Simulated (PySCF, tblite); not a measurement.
# C₄H₁₄GeSSi: geometry, infrared bands and NMR shifts

What infrared bands and NMR shifts should C₄H₁₄GeSSi (`[SiH3]CCCC[S][GeH3]`) show?

Computed with tblite 0.8.0 and PySCF 2.14.0, with density-fitted response routines of our own, on a single molecule in the gas phase. Atoms count from 0, in the outputs and in this text.

## Step 1: The molecule as given

21 atoms, charge 0, multiplicity 1; geometry from: force field or distance geometry start.

Bonds of the start (Å): Si0–C1 1.83, C1–C2 1.51, C2–C3 1.52, C3–C4 1.51, C4–S5 1.78, S5–Ge6 2.21, Si0–H7 1.48, Si0–H8 1.48, Si0–H9 1.46, C1–H10 1.11, C1–H11 1.13, C2–H12 1.13, C2–H13 1.12, C3–H14 1.11, C3–H15 1.09, C4–H16 1.12, C4–H17 1.13, Ge6–H18 1.53, Ge6–H19 1.57, Ge6–H20 1.57.

## Step 2: Geometry optimisation with GFN2-xTB

Job settings and geometry (Å):

```
{"job": {"kind": "relax", "xc": "GFN2-xTB", "basis": "xTB"}, "charge": 0, "multiplicity": 1}
Si    -2.975200    -0.189500    -0.572700
C     -1.797900    -0.447400     0.798900
C     -0.699000     0.593100     0.806800
C      0.114800     0.627900    -0.471100
C      0.812000    -0.693000    -0.698600
S      1.942800    -1.186400     0.584400
Ge     3.713100     0.114700     0.801100
H     -3.187200    -1.413100    -1.380300
H     -4.304300     0.144600    -0.003200
H     -2.616500     0.941100    -1.422200
H     -2.364700    -0.414500     1.758400
H     -1.368300    -1.490900     0.713200
H     -1.210500     1.593700     0.922800
H     -0.028300     0.382900     1.680900
H      0.812700     1.491500    -0.493700
H     -0.590700     0.787700    -1.290900
H      0.003600    -1.460800    -0.818800
H      1.278900    -0.648100    -1.731400
H      4.085300     0.861400    -0.476800
H      4.911200    -0.767800     1.313100
H      3.459100     1.189700     1.920700
```

On the command line:

```console
$ OMP_NUM_THREADS=1 python probes_run.py task.json out
```

This one command runs all jobs of the session in turn.

What it wrote:

```text
step      E/eV     max force
  0    -614.91923    2.552
  1    -615.18377    0.796
  2    -615.25424    0.575
  3    -615.30688    0.574
  4    -615.34432    0.629
  5    -615.37134    0.514
  6    -615.39148    0.284
  7    -615.40258    0.220
  8    -615.41343    0.275
  9    -615.42594    0.335
 10    -615.43845    0.297
 11    -615.44863    0.261
 12    -615.45654    0.193
 13    -615.46416    0.217
 14    -615.47307    0.237
 15    -615.48297    0.257
 16    -615.49155    0.214
 17    -615.49767    0.217
 18    -615.50243    0.223
 19    -615.50697    0.167
 20    -615.51118    0.155
 21    -615.51463    0.111
 22    -615.51730    0.126
 23    -615.51967    0.123
 24    -615.52195    0.123
 25    -615.52376    0.092
 26    -615.52502    0.082
 27    -615.52605    0.068
 28    -615.52717    0.074
 29    -615.52842    0.071
 30    -615.52963    0.087
 31    -615.53066    0.080
 32    -615.53155    0.060
 33    -615.53236    0.069
 34    -615.53310    0.070
 35    -615.53378    0.068
 36    -615.53446    0.061
 37    -615.53522    0.072
 38    -615.53612    0.076
 39    -615.53711    0.095
 40    -615.53804    0.073
 41    -615.53882    0.054
 42    -615.53953    0.053
 43    -615.54027    0.077
 44    -615.54102    0.082
 45    -615.54168    0.055
 46    -615.54221    0.048
 47    -615.54268    0.044
 48    -615.54310    0.054
 49    -615.54346    0.045
 50    -615.54374    0.044
 51    -615.54400    0.039
 52    -615.54434    0.045
 53    -615.54478    0.049
 54    -615.54525    0.062
 55    -615.54568    0.063
 56    -615.54612    0.063
 57    -615.54669    0.072
 58    -615.54743    0.069
 59    -615.54835    0.076
 60    -615.54945    0.085
 61    -615.55078    0.100
 62    -615.55226    0.091
 63    -615.55357    0.077
 64    -615.55451    0.060
 65    -615.55535    0.082
 66    -615.55642    0.103
 67    -615.55785    0.094
 68    -615.55934    0.082
 69    -615.56043    0.100
 70    -615.56147    0.108
 71    -615.56270    0.091
 72    -615.56521    0.079
 73    -615.56655    0.070
 74    -615.56767    0.059
 75    -615.56832    0.062
 76    -615.56931    0.062
 77    -615.57039    0.070
 78    -615.57153    0.071
 79    -615.57265    0.079
 80    -615.57376    0.086
 81    -615.57519    0.069
 82    -615.57668    0.094
 83    -615.57803    0.093
 84    -615.57960    0.094
 85    -615.58137    0.094
 86    -615.58311    0.081
 87    -615.58395    0.154
 88    -615.58549    0.075
 89    -615.58628    0.056
 90    -615.58693    0.053
 91    -615.58725    0.052
 92    -615.58790    0.049
 93    -615.58878    0.053
 94    -615.59028    0.086
 95    -615.59194    0.106
 96    -615.59323    0.081
 97    -615.59392    0.052
 98    -615.59446    0.070
 99    -615.59521    0.085
100    -615.59663    0.114
101    -615.59802    0.099
102    -615.59887    0.055
103    -615.59953    0.050
104    -615.60003    0.056
105    -615.60051    0.061
106    -615.60093    0.045
107    -615.60129    0.039
108    -615.60160    0.037
109    -615.60193    0.049
110    -615.60230    0.050
111    -615.60263    0.033
112    -615.60284    0.030
113    -615.60299    0.035
114    -615.60313    0.035
115    -615.60330    0.028
116    -615.60348    0.030
117    -615.60365    0.023
118    -615.60381    0.027
119    -615.60394    0.024
120    -615.60406    0.023
121    -615.60418    0.025
122    -615.60430    0.022
123    -615.60442    0.022
124    -615.60451    0.019
125    -615.60459    0.019
126    -615.60465    0.015
127    -615.60470    0.015
128    -615.60474    0.013
129    -615.60476    0.010
```

Step by step: (not every step is listed)

```csv
step,energy from step 0 (eV),largest force (eV/Å)
0,0.0000,2.5520
1,-0.2645,0.7958
2,-0.3350,0.5753
3,-0.3877,0.5736
4,-0.4251,0.6289
5,-0.4521,0.5144
6,-0.4723,0.2835
7,-0.4833,0.2201
8,-0.4942,0.2754
19,-0.5877,0.1670
30,-0.6104,0.0871
41,-0.6196,0.0541
52,-0.6251,0.0455
63,-0.6343,0.0765
74,-0.6484,0.0586
85,-0.6621,0.0937
96,-0.6740,0.0806
107,-0.6821,0.0391
118,-0.6846,0.0275
124,-0.6853,0.0194
125,-0.6854,0.0189
126,-0.6854,0.0148
127,-0.6855,0.0154
128,-0.6855,0.0126
129,-0.6855,0.0100
```

Distances of close pairs at the start and the end, largest changes first:

```csv
bond,before (Å),after (Å),change (Å)
Ge6–H19,1.574,1.494,-0.079
Si0–C1,1.826,1.903,+0.077
Ge6–H20,1.573,1.506,-0.067
C4–S5,1.780,1.835,+0.055
C4–H17,1.134,1.091,-0.043
C1–H11,1.132,1.091,-0.040
C2–H12,1.130,1.093,-0.037
C4–H16,1.121,1.089,-0.033
```

The final coordinates are the input of the step that follows.

## Step 3: Infrared spectrum with GFN2-xTB

Job settings and geometry (Å):

```
{"job": {"kind": "ir", "xc": "GFN2-xTB", "basis": "xTB"}, "charge": 0, "multiplicity": 1}
Si    -3.031235    -0.111592    -0.531012
C     -1.752659    -0.319132     0.862572
C     -0.565135     0.638676     0.797767
C      0.244248     0.547812    -0.492678
C      0.846538    -0.821193    -0.760014
S      1.865149    -1.478694     0.617193
Ge     3.402170     0.082797     0.775432
H     -2.533672    -0.675089    -1.790568
H     -4.255599    -0.814510    -0.147174
H     -3.310406     1.313697    -0.727151
H     -2.252980    -0.161897     1.820951
H     -1.386422    -1.346950     0.884263
H     -0.926520     1.665016     0.901433
H      0.102833     0.439909     1.643083
H      1.055222     1.286124    -0.448798
H     -0.393593     0.802841    -1.343333
H      0.072330    -1.572475    -0.905303
H      1.475540    -0.793369    -1.651240
H      3.846604     0.515085    -0.595467
H      4.562742    -0.489776     1.522665
H      2.925926     1.309662     1.507952
```

What it wrote:

```text
mode    cm-1     km/mol
  1      29.8      0.17
  2      37.4      0.38
  3      71.2      1.06
  4     111.2      0.39
  5     126.6      1.57
  6     147.3      0.09
  7     195.4      1.38
  8     251.4      0.45
  9     283.3      0.56
 10     370.8      0.89
 11     400.8     32.57
 12     460.5      9.20
 13     489.9     63.47
 14     513.4     21.93
 15     513.9     70.28
 16     555.5     58.72
 17     662.5     10.33
 18     697.0     19.56
 19     753.0    589.49
 20     760.7     52.80
 21     783.0    212.65
 22     796.5    266.73
 23     803.5    116.28
 24     808.4    157.89
 25     829.3    171.62
 26     853.1    135.24
 27     904.4     13.65
 28     947.5      0.75
 29    1006.6      6.01
 30    1057.0      2.49
 31    1100.1      8.18
 32    1132.3      4.28
 33    1154.9      2.88
 34    1193.3      0.05
 35    1254.2     15.46
 36    1270.4      9.27
 37    1302.6      2.74
 38    1346.7      4.70
 39    1357.9      3.41
 40    1448.0      2.78
 41    1469.1      5.47
 42    1487.5      4.00
 43    1495.5      1.64
 44    1908.5    122.75
 45    1977.6    461.00
 46    2057.6    395.35
 47    2233.4    363.18
 48    2248.1    249.54
 49    2269.8    317.85
 50    2905.4     49.27
 51    2930.5     50.52
 52    2957.9     37.47
 53    2960.3      4.80
 54    2962.8     51.18
 55    2971.5     69.56
 56    2986.4     27.93
 57    3011.4     16.28
```

Which atoms move in the most intense modes:

```csv
cm⁻¹,km/mol,atoms
753,589.5,"H18 31 %, H19 30 %, H20 22 %"
783,212.7,"H8 40 %, H9 38 %"
796,266.7,"H9 43 %, H7 36 %"
1978,461.0,"H18 51 %, H20 46 %"
2058,395.4,H19 87 %
2233,363.2,H7 92 %
2248,249.5,H9 93 %
2270,317.9,H8 96 %
```

## Step 4: NMR shieldings: PBE0/pcSseg-1

The job, as its differences from that of step 3:

```diff
@@ -1,2 +1,2 @@
-{"job": {"kind": "ir", "xc": "GFN2-xTB", "basis": "xTB"}, "charge": 0, "multiplicity": 1}
+{"job": {"kind": "nmr", "xc": "PBE0", "basis": "pcSseg-1"}, "charge": 0, "multiplicity": 1}
 Si    -3.031235    -0.111592    -0.531012
```

Level: GIAO PBE0/pcSseg-1 NMR shielding, non-relativistic, gas phase.

What it wrote:

```text
coarse grid: 75472 points
cycle   1  E = -2924.4734207444  dE = -2.889e-01  |g| = 9.148e-01  |ddm| = 4.074e+00
cycle   2  E = -2924.4390188213  dE =  3.440e-02  |g| = 9.564e-01  |ddm| = 1.139e+00
cycle   3  E = -2924.5481054559  dE = -1.091e-01  |g| = 1.013e-01  |ddm| = 7.454e-01
cycle   4  E = -2924.5501627944  dE = -2.057e-03  |g| = 3.310e-02  |ddm| = 1.479e-01
cycle   5  E = -2924.5504469467  dE = -2.842e-04  |g| = 6.249e-03  |ddm| = 4.280e-02
cycle   6  E = -2924.5504549064  dE = -7.960e-06  |g| = 1.900e-03  |ddm| = 6.058e-03
final grid: 156752 points
cycle   7  E = -2924.5505192288  dE =  4.088e-07  |g| = 2.396e-03  |ddm| = 5.254e-03
cycle   8  E = -2924.5505179710  dE =  1.258e-06  |g| = 3.258e-03  |ddm| = 5.776e-03
cycle   9  E = -2924.5505207356  dE = -2.765e-06  |g| = 2.056e-04  |ddm| = 3.351e-03
cycle  10  E = -2924.5505207458  dE = -1.012e-08  |g| = 2.386e-05  |ddm| = 2.700e-04
cycle  11  E = -2924.5505207459  dE = -1.291e-10  |g| = 7.342e-06  |ddm| = 3.150e-05
converged SCF energy = -2924.5505207459

GIAO shielding tensors (ppm)
atom      isotropic    diamagn.    paramagn.     s11        s22        s33       span
  0 Si     423.502     879.372    -455.869    386.968    415.315    468.224     81.256
  1 C      181.676     251.093     -69.417    171.321    179.187    194.519     23.198
  2 C      163.457     248.492     -85.035    152.861    163.312    174.199     21.338
  3 C      156.616     251.521     -94.905    146.320    159.047    164.481     18.160
  4 C      154.195     250.888     -96.693    130.636    154.098    177.851     47.216
  5 S      707.367    1057.678    -350.312    554.312    659.851    907.937    353.624
  6 Ge    1504.174    2756.979   -1252.806   1364.938   1475.648   1671.935    306.997
  7 H       27.850      29.457      -1.607     23.660     27.676     32.213      8.553
  8 H       27.890      28.234      -0.344     24.340     25.226     34.104      9.764
  9 H       28.044      29.076      -1.032     24.552     26.234     33.346      8.794
 10 H       30.791      29.799       0.992     24.773     28.876     38.724     13.951
 11 H       30.804      32.073      -1.269     25.056     32.064     35.292     10.236
 12 H       30.387      32.613      -2.227     24.856     29.311     36.992     12.136
 13 H       29.051      32.397      -3.346     23.534     29.238     34.381     10.847
 14 H       30.189      34.147      -3.958     24.681     30.661     35.223     10.542
 15 H       30.120      33.792      -3.672     25.201     28.909     36.249     11.049
 16 H       29.057      32.473      -3.416     23.300     28.071     35.800     12.501
 17 H       28.967      31.817      -2.850     22.162     28.350     36.390     14.228
 18 H       27.457      29.401      -1.944     20.771     22.760     38.839     18.068
 19 H       27.513      28.531      -1.018     20.510     21.775     40.254     19.745
 20 H       27.218      29.856      -2.638     19.439     23.951     38.264     18.826
```

Run time: 3.9 min. Hardware: 1 thread of Intel Xeon at 2.50GHz, shared host; peak memory 1.1 GiB.

The references, computed at this level on geometries of the same kind, shield at (ppm): ¹H TMS 31.72, ¹³C TMS 186.9, ²⁹Si TMS 349.2, ³³S CS2 504, ⁷³Ge GeMe4 1331. Their shielding less the atom's gives the shift. The references are single molecules in the gas phase. Atoms listed in one row are averaged.

```csv
atoms,environment,σ (ppm),δ (ppm)
C4,sp3 CH2 bonded to S,154.2,32.7
C3,sp3 CH2,156.6,30.3
C2,sp3 CH2,163.5,23.5
C1,sp3 CH2 bonded to Si,181.7,5.2
"H18, H19, H20",hydrogen on a germanium bonded to S,27.40,4.32
"H7, H8, H9",hydrogen on a silicon bonded to C,27.93,3.79
"H16, H17",hydrogen on an sp3 CH2 bonded to S,29.01,2.70
"H12, H13",hydrogen on an sp3 CH2,29.72,2.00
"H14, H15",hydrogen on an sp3 CH2,30.15,1.56
"H10, H11",hydrogen on an sp3 CH2 bonded to Si,30.80,0.92
Si0,"silicon bonded to C, 3 H",423.5,-74.3
S5,"sulfur bonded to C, Ge",707,-204
Ge6,"germanium bonded to S, 3 H",1504,-173
```

The run also stored atomic charges by several schemes (e):

```csv
atoms,Mulliken,IAO,Hirshfeld,ESP fit
Si0,0.46,0.58,0.31,0.40
C1,-0.53,-0.53,-0.16,-0.32
C2,-0.21,-0.25,-0.07,-0.08
C3,-0.27,-0.25,-0.07,0.01
C4,-0.32,-0.32,-0.07,-0.41
S5,-0.21,-0.17,-0.09,-0.24
Ge6,0.13,0.42,0.28,0.26
```

Mayer bond orders: Si0–C1 0.92, C1–C2 1.04, C2–C3 1.04, C3–C4 1.01, C4–S5 0.99, S5–Ge6 1.01.

## Step 5: What came out

```
                                                              quantity                                   value
                             strongest single infrared mode (GFN2-xTB)                    753 cm⁻¹, 589 km/mol
                                          zero-point energy (GFN2-xTB)                           99.5 kcal/mol
                                ¹³C shifts against TMS (PBE0/pcSseg-1)               32.7, 30.3, 23.5, 5.2 ppm
¹H shifts against TMS (PBE0/pcSseg-1, means over atoms taken as alike)  4.32, 3.79, 2.70, 2.00, 1.56, 0.92 ppm
                               ²⁹Si shifts against TMS (PBE0/pcSseg-1)                               -74.3 ppm
                                ³³S shifts against CS2 (PBE0/pcSseg-1)                                -204 ppm
                             ⁷³Ge shifts against GeMe4 (PBE0/pcSseg-1)                                -173 ppm
```

What this shows: Over 129 steps the energy fell by 0.686 eV; of the close pairs, Ge6–H19 changed most, 1.574 to 1.494 Å. No mode is imaginary among the 57: a minimum at this level. The strongest single mode, at 753 cm⁻¹, is spread over several atoms, H18, H19, H20 among them. Unscaled tight-binding wavenumbers are off by several per cent, some by more. Its intensities can rank the bands wrongly. At PBE0/pcSseg-1: The largest span, 354 ppm, is at S5, where the paramagnetic term is -350 ppm. Spin-orbit coupling is left out, which matters for shieldings and couplings at and beside the heavy atoms.
